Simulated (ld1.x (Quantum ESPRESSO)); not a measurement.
# Be: generating and testing a TM potential

Do these settings give a usable potential? It is generated, then checked for transferability, scattering, ghosts and hardness.

The numbers are computed with ld1.x (Quantum ESPRESSO) 7.5 (PBEsol, scalar-relativistic, spin-unpolarised reference atom).

### Step 1. Starting point

The settings as typed:

| Property | Result |
| --- | --- |
| element | beryllium (Be, Z = 4) |
| type | norm-conserving Troullier–Martins (Kleinman–Bylander form) |
| frozen core | none |
| valence charge | 4 |
| reference configuration | 1s2 2s1.75 2p0.25 |
| partial waves | 1s (bound): rc 0.40 bohr; 2p (bound): rc 2.90 bohr |
| occupied shells without a wave | 2s |
| local potential | all-electron potential smoothed inside 2.35 bohr (lloc = -1) |
| core correction | not asked for |

### Step 2. Generating the potential

The input, Be.in:

```
 &input
   title='Be', zed=4., rel=1, dft='PBESOL', iswitch=3,
   config='[He] 2s1.75 2p0.25',
   nld=2, rlderiv=3.15, eminld=-10.0, emaxld=5.0, deld=0.04
 /
 &inputp
   pseudotype=2, tm=.true., lloc=-1, rcloc=2.35,
   nlcc=.false.,
   file_pseudopw='Be.UPF', file_wfcaegen='ae.wfc', file_wfcncgen='nc.wfc', file_beta='beta', file_chi='chi'
 /
2
1S  1  0   2.00   0.00  0.40  0.40  0.0
2P  2  1   0.25   0.00  2.90  2.90  0.0
 &test
   configts(1)='1s2 2s1.75 2p0.25'
 /
```

On the command line:

```
$ ld1.x < Be.in > Be.out
```

Output in Be.out (without the banner and most projector matrices):

```text
     Program LD1 v.7.5
     --------------------------- All-electron run ----------------------------

     Be
     scalar relativistic calculation

     atomic number is  4.00
     dft =PBESOL   lsd =0 sic =0 latt =0  beta=0.20 tr2=1.0E-14
     Exchange-correlation= PBESOL
                           (   1   4  10   8   0   0   0)
     mesh =1041 r(mesh) = 100.85720 a.u. xmin = -7.00 dx = 0.01250
     1 Ry =  13.60569312 eV, c = 137.03599908

     n l     nl                  e(Ry)          e(Ha)          e(eV)
     1 0     1S 1( 2.00)        -7.7788        -3.8894      -105.8362
     2 0     2S 1( 1.75)        -0.4189        -0.2095        -5.7000
     2 1     2P 1( 0.25)        -0.1554        -0.0777        -2.1147

     final scf error:  1.2E-15 reached in  21 iterations

     Etot =     -29.004687 Ry,     -14.502344 Ha,    -394.628871 eV

     Ekin =      28.845664 Ry,      14.422832 Ha,     392.465257 eV
     Encl =     -66.846539 Ry,     -33.423270 Ha,    -909.493500 eV
     Eh   =      14.197608 Ry,       7.098804 Ha,     193.168303 eV
     Exc  =      -5.201421 Ry,      -2.600710 Ha,     -70.768931 eV

     normalization and overlap integrals

     s(1S/1S) =  1.000000  <r> =   0.4219  <r2> =    0.2428  r(max) =   0.2661
     s(2S/2S) =  1.000000  <r> =   2.6059  <r2> =    8.1480  r(max) =   2.0415
     s(2P/2P) =  1.000000  <r> =   3.1959  <r2> =   13.0299  r(max) =   2.3134

     ------------------------ End of All-electron run ------------------------

     --------------------- Generating NC pseudopotential ---------------------

      Generating local potential from pseudized AE potential:
      Matching radius rcloc =   2.3500

      Local pseudo, rcloc= 2.372 Estimated cut-off energy=     4.19 Ry

      Wfc   1S  rcut= 0.402  Using Troullier-Martins method

      Wfc   2P  rcut= 2.897  Using Troullier-Martins method

       Warning: n=1, l=0 expected 0 nodes, found 1
       Setting wfc to zero for this iteration
       (This warning will only be printed once per wavefunction)

     ------------------- End of pseudopotential generation -------------------

     [... the all-electron block is printed once more ...]


     Computing logarithmic derivative in   3.14236
     Computing logarithmic derivative in   3.14236
     Computing the partial wave expansion
     R is outside the sphere for l=    0 j= 0.00
     R is outside the sphere for l=    1 j= 0.00

     ---------------------- Testing the pseudopotential ----------------------

     Be
     scalar relativistic calculation

     atomic number is  4.00   valence charge is  4.00
     dft =PBESOL   lsd =0 sic =0 latt =0  beta=0.20 tr2=1.0E-14
     mesh =1041 r(mesh) = 100.85720 xmin = -7.00 dx = 0.01250

     n l     nl             e AE (Ry)        e PS (Ry)    De AE-PS (Ry)
     1 0     1S   1( 2.00)       -7.77882       -7.77919        0.00037
     2 0     2S   1( 1.75)       -0.41894       -0.34022       -0.07872  !
     2 1     2P   1( 0.25)       -0.15543       -0.15543        0.00000

     eps = 5.0E-16  iter = 16

     Etot =     -29.004687 Ry,     -14.502344 Ha,    -394.628871 eV
     Etotps =   -28.241289 Ry,     -14.120645 Ha,    -384.242316 eV

     Ekin =      26.570225 Ry,      13.285112 Ha,     361.506325 eV
     Encl =     -27.230132 Ry,     -13.615066 Ha,    -370.484826 eV
     Ehrt =      13.525389 Ry,       6.762695 Ha,     184.022293 eV
     Ecxc =      -5.042995 Ry,      -2.521497 Ha,     -68.613438 eV
     Epseu=     -36.063776 Ry,     -18.031888 Ha,    -490.672671 eV

     ---------------------- End of pseudopotential test ----------------------
```

Run time: 0.92 s. Hardware: 1 thread of Neoverse-V1, shared host. (Generation and the later configuration tests together.)

All-electron and pseudo partial waves u(r) = r·R(r), from the program's wave files:

```tsv
r (bohr)	1s AE	1s PS	2p AE	2p PS
0.145	1.1956	1.2009	0.0243	0.0099
0.290	1.3794	1.3891	0.0759	0.0387
0.435	1.2170	1.2170	0.1367	0.0838
0.580	0.9684	0.9684	0.1979	0.1414
0.725	0.7305	0.7305	0.2556	0.2065
0.870	0.5338	0.5338	0.3079	0.2736
1.015	0.3820	0.3820	0.3544	0.3377
1.160	0.2699	0.2699	0.3956	0.3948
1.305	0.1892	0.1892	0.4316	0.4420
1.450	0.1318	0.1318	0.4617	0.4784
1.595	0.0912	0.0912	0.4860	0.5044
1.740	0.0629	0.0629	0.5048	0.5214
1.885	0.0432	0.0432	0.5186	0.5314
2.030	0.0295	0.0295	0.5278	0.5362
2.175	0.0202	0.0202	0.5329	0.5375
2.320	0.0137	0.0137	0.5342	0.5362
2.465	0.0093	0.0093	0.5324	0.5330
2.610	0.0063	0.0063	0.5277	0.5278
2.755	0.0043	0.0043	0.5207	0.5207
2.900	0.0029	0.0029	0.5116	0.5116
3.045	0.0020	0.0020	0.5008	0.5008
3.190	0.0013	0.0013	0.4886	0.4886
3.335	0.0009	0.0009	0.4753	0.4753
3.480	0.0006	0.0006	0.4611	0.4611
3.625	0.0004	0.0004	0.4462	0.4462
3.770	0.0003	0.0003	0.4310	0.4310
```

### Step 3. Transferability test

The input, Be.test.in:

```
 &input
   title='Be', zed=4., rel=1, dft='PBESOL', iswitch=2,
   config='[He] 2s1.75 2p0.25'
 /
 &test
   file_pseudo='Be.UPF', nconf=8,
   configts(1)='1s2 2s1.75 2p0.25',
   configts(2)='1s2 2s2 2p0',
   configts(3)='1s2 2s1 2p0',
   configts(4)='1s2 2s0 2p0',
   configts(5)='1s2 2s1 2p1',
   configts(6)='1s2 2s1.5 2p0',
   configts(7)='1s2 2s0 2p2',
   configts(8)='1s1 2s2 2p0'
 /
```

On the command line:

```
$ ld1.x < Be.test.in > Be.test.out
```

Be.test.out, the pseudopotential blocks, each with the warnings that came before it:

```text
     Warning: n=1, l=0 expected 0 nodes, found 1
     ---------------------- Testing the pseudopotential ----------------------

     Be
     scalar relativistic calculation

     atomic number is  4.00   valence charge is  4.00
     dft =PBESOL   lsd =0 sic =0 latt =0  beta=0.20 tr2=1.0E-14
     mesh =1041 r(mesh) = 100.85720 xmin = -7.00 dx = 0.01250

     n l     nl             e AE (Ry)        e PS (Ry)    De AE-PS (Ry)
     1 0     1S   1( 2.00)       -7.77882       -7.77919        0.00037
     2 0     2S   1( 1.75)       -0.41894       -0.34022       -0.07872  !
     2 1     2P   1( 0.25)       -0.15543       -0.15543        0.00000

     eps = 5.8E-16  iter = 16

     Etot =     -29.004687 Ry,     -14.502343 Ha,    -394.628870 eV
     Etotps =   -28.241289 Ry,     -14.120645 Ha,    -384.242317 eV

     Ekin =      26.570225 Ry,      13.285112 Ha,     361.506325 eV
     Encl =     -27.230132 Ry,     -13.615066 Ha,    -370.484826 eV
     Ehrt =      13.525389 Ry,       6.762695 Ha,     184.022293 eV
     Ecxc =      -5.042995 Ry,      -2.521497 Ha,     -68.613438 eV
     Epseu=     -36.063776 Ry,     -18.031888 Ha,    -490.672671 eV

     ---------------------- End of pseudopotential test ----------------------

     ---------------------- Testing the pseudopotential ----------------------

     Be
     [...]
     n l     nl             e AE (Ry)        e PS (Ry)    De AE-PS (Ry)
     1 0     1S   1( 2.00)       -7.75073       -7.77229        0.02156  !
     2 0     2S   1( 2.00)       -0.40742       -0.33578       -0.07164  !
     2 1     2P   1( 0.00)       -0.14467       -0.15087        0.00620  !

     eps = 1.4E-15  iter = 14

     Etot =     -29.070470 Ry,     -14.535235 Ha,    -395.523897 eV
     Etotps =   -28.287505 Ry,     -14.143752 Ha,    -384.871110 eV
     dEtot_ae =      -0.065783 Ry
     dEtot_ps =      -0.046215 Ry,   Delta E=      -0.019568 Ry

     [...]
     ---------------------- End of pseudopotential test ----------------------

     ---------------------- Testing the pseudopotential ----------------------

     Be
     [...]
     n l     nl             e AE (Ry)        e PS (Ry)    De AE-PS (Ry)
     1 0     1S   1( 2.00)       -8.59722       -8.51473       -0.08249  !
     2 0     2S   1( 1.00)       -0.99787       -0.86280       -0.13507  !
     2 1     2P   1( 0.00)       -0.70944       -0.67710       -0.03235  !

     eps = 3.3E-15  iter = 12

     Etot =     -28.375343 Ry,     -14.187671 Ha,    -386.066204 eV
     Etotps =   -27.694966 Ry,     -13.847483 Ha,    -376.809203 eV
     dEtot_ae =       0.629344 Ry
     dEtot_ps =       0.546324 Ry,   Delta E=       0.083021 Ry

     [...]
     ---------------------- End of pseudopotential test ----------------------

     ---------------------- Testing the pseudopotential ----------------------

     Be
     [...]
     n l     nl             e AE (Ry)        e PS (Ry)    De AE-PS (Ry)
     1 0     1S   1( 2.00)       -9.65710       -9.43732       -0.21978  !
     2 0     2S   1( 0.00)       -1.52086       -1.29123       -0.22963  !
     2 1     2P   1( 0.00)       -1.25823       -1.15907       -0.09915  !

     eps = 6.8E-15  iter =  6

     Etot =     -27.072517 Ry,     -13.536259 Ha,    -368.340363 eV
     Etotps =   -26.564660 Ry,     -13.282330 Ha,    -361.430607 eV
     dEtot_ae =       1.932170 Ry
     dEtot_ps =       1.676630 Ry,   Delta E=       0.255540 Ry

     [...]
     ---------------------- End of pseudopotential test ----------------------

     ---------------------- Testing the pseudopotential ----------------------

     Be
     [...]
     n l     nl             e AE (Ry)        e PS (Ry)    De AE-PS (Ry)
     1 0     1S   1( 2.00)       -7.85583       -7.79828       -0.05755  !
     2 0     2S   1( 1.00)       -0.44872       -0.35243       -0.09629  !
     2 1     2P   1( 1.00)       -0.18343       -0.16812       -0.01531  !

     eps = 5.6E-16  iter = 14

     Etot =     -28.806316 Ry,     -14.403158 Ha,    -391.929901 eV
     Etotps =   -28.102855 Ry,     -14.051428 Ha,    -382.358821 eV
     dEtot_ae =       0.198371 Ry
     dEtot_ps =       0.138434 Ry,   Delta E=       0.059936 Ry

     [...]
     ---------------------- End of pseudopotential test ----------------------

     ---------------------- Testing the pseudopotential ----------------------

     Be
     [...]
     n l     nl             e AE (Ry)        e PS (Ry)    De AE-PS (Ry)
     1 0     1S   1( 2.00)       -8.14391       -8.11709       -0.02682  !
     2 0     2S   1( 1.50)       -0.69132       -0.58912       -0.10221  !
     2 1     2P   1( 0.00)       -0.41076       -0.39987       -0.01090  !

     eps = 9.3E-15  iter = 11

     Etot =     -28.796960 Ry,     -14.398480 Ha,    -391.802605 eV
     Etotps =   -28.057365 Ry,     -14.028683 Ha,    -381.739902 eV
     dEtot_ae =       0.207727 Ry
     dEtot_ps =       0.183924 Ry,   Delta E=       0.023802 Ry

     [...]
     ---------------------- End of pseudopotential test ----------------------

     ---------------------- Testing the pseudopotential ----------------------

     Be
     [...]
     n l     nl             e AE (Ry)        e PS (Ry)    De AE-PS (Ry)
     1 0     1S   1( 2.00)       -7.94643       -7.82076       -0.12566  !
     2 0     2S   1( 0.00)       -0.48015       -0.36622       -0.11393  !
     2 1     2P   1( 2.00)       -0.21388       -0.18304       -0.03084  !

     eps = 7.1E-15  iter = 12

     Etot =     -28.540426 Ry,     -14.270213 Ha,    -388.312281 eV
     Etotps =   -27.919063 Ry,     -13.959532 Ha,    -379.858207 eV
     dEtot_ae =       0.464261 Ry
     dEtot_ps =       0.322226 Ry,   Delta E=       0.142035 Ry

     [...]
     ---------------------- End of pseudopotential test ----------------------

     ---------------------- Testing the pseudopotential ----------------------

     Be
     [...]
     n l     nl             e AE (Ry)        e PS (Ry)    De AE-PS (Ry)
     1 0     1S   1( 1.00)      -11.04260      -11.18091        0.13830  !
     2 0     2S   1( 2.00)       -1.31584       -1.12615       -0.18969  !
     2 1     2P   1( 0.00)       -1.02508       -0.99310       -0.03197  !

     eps = 3.4E-15  iter = 12

     Etot =     -19.709055 Ry,      -9.854528 Ha,    -268.155354 eV
     Etotps =   -18.838879 Ry,      -9.419440 Ha,    -256.316010 eV
     dEtot_ae =       9.295632 Ry
     dEtot_ps =       9.402410 Ry,   Delta E=      -0.106778 Ry

     [...]
     ---------------------- End of pseudopotential test ----------------------
```

Energies count from the reference configuration 1s2 2s1.75 2p0.25; the error is all-electron less pseudo.

| valence configuration | charge | ΔE all-electron (eV) | error AE − PS (meV) |
| --- | --- | --- | --- |
| 1s2 2s2 2p0 | 0 | -0.895 | -266 |
| 1s2 2s1 2p0 | +1 | 8.563 | +1130 |
| 1s2 2s0 2p0 | +2 | 26.289 | +3477 |
| 1s2 2s1 2p1 | 0 | 2.699 | +815 |
| 1s2 2s1.5 2p0 | +0.5 | 2.826 | +324 |
| 1s2 2s0 2p2 | 0 | 6.317 | +1932 |
| 1s1 2s2 2p0 | +1 | 126.474 | -1453 |

### Step 4. Scattering by logarithmic derivatives

Taken from the files of the generation run. The phase is arctan(r·u′/u) with u = r·R, unwrapped, with energies in Ry. A pole is an energy at which the radial function vanishes at the test radius. The pseudo phase is shifted by a multiple of π to meet the all-electron one at the reference energy. Levels narrower than the energy grid can be missing from the poles. The last column is the largest difference on the grid between −1 and +1 Ry.

| channel | radius (bohr) | reference (Ry) | poles AE | poles PS | window around the reference with phases within 0.05 rad (Ry) | largest difference near zero (rad) |
| --- | --- | --- | --- | --- | --- | --- |
| s | 3.14 | -7.78 | 0.12, 4.17 | 0.37, 4.79 | below -0.9 | 0.488 |
| p | 3.14 | -0.16 | 0.40, 3.69 | 0.41, 4.19 | below 1.2 | 0.011 |

Phases (rad) along the scan:

```tsv
E (Ry)	s AE	s PS	p AE	p PS
-10.00	1.468	1.468	1.469	1.469
-9.52	1.465	1.465	1.466	1.466
-9.04	1.462	1.462	1.464	1.464
-8.56	1.459	1.459	1.460	1.460
-8.08	1.455	1.455	1.457	1.457
-7.60	1.452	1.452	1.454	1.454
-7.12	1.447	1.447	1.449	1.449
-6.64	1.442	1.442	1.445	1.445
-6.16	1.437	1.437	1.440	1.440
-5.68	1.431	1.431	1.434	1.434
-5.20	1.424	1.424	1.428	1.428
-4.72	1.416	1.416	1.420	1.420
-4.24	1.406	1.406	1.411	1.411
-3.76	1.394	1.394	1.401	1.401
-3.28	1.379	1.379	1.387	1.388
-2.80	1.359	1.359	1.371	1.371
-2.32	1.330	1.331	1.348	1.348
-1.84	1.286	1.288	1.315	1.315
-1.36	1.199	1.207	1.261	1.261
-0.88	0.923	0.983	1.146	1.147
-0.40	-0.915	-0.427	0.662	0.664
0.08	-1.550	-1.433	-1.272	-1.271
0.56	-1.718	-1.631	-1.647	-1.641
1.04	-1.876	-1.753	-1.846	-1.823
1.52	-2.236	-1.915	-2.286	-2.148
2.00	-3.611	-2.365	-3.898	-3.459
2.48	-4.355	-3.818	-4.452	-4.332
2.96	-4.546	-4.388	-4.604	-4.540
3.44	-4.634	-4.551	-4.681	-4.631
3.92	-4.689	-4.630	-4.738	-4.687
4.40	-4.732	-4.681	-4.790	-4.730
4.88	-4.772	-4.719	-4.856	-4.769
```

### Step 5. Plane-wave convergence, by spherical Bessel functions

This step uses the generator's waves and projectors in a separate script. Basis: spherical Bessel functions vanishing at 20 bohr, q² up to the cutoff; potential fixed at the reference.

Even at 400 Ry an occupied level stays 8 mRy from its reference, so no cutoffs are read. The ghost test is not conclusive.

### Step 6. What came out

| quantity | value |
| --- | --- |
| cutoffs | not determined |
| bound ghosts | not determined |
| largest miss of a reference level | 1071 meV (2s) |
| largest test error (AE − PS) | +3477 meV, for 1s2 2s0 2p0 |
| largest phase difference near zero energy, channels read | 0.488 rad |

Already in the reference configuration the 2s level is off by 1071 meV; it has no partial wave or projector of its own. By total energies transferability is poor: the largest error is 3477 meV on 26.3 eV, for 1s2 2s0 2p0. Even at 400 Ry an occupied level stays 8 mRy from its reference, so no cutoffs are read. Ghosts could not be judged. Of the channels read, s scatters worst near zero energy, by up to 0.49 rad. These are tests on the free atom; a crystal test is still owed.
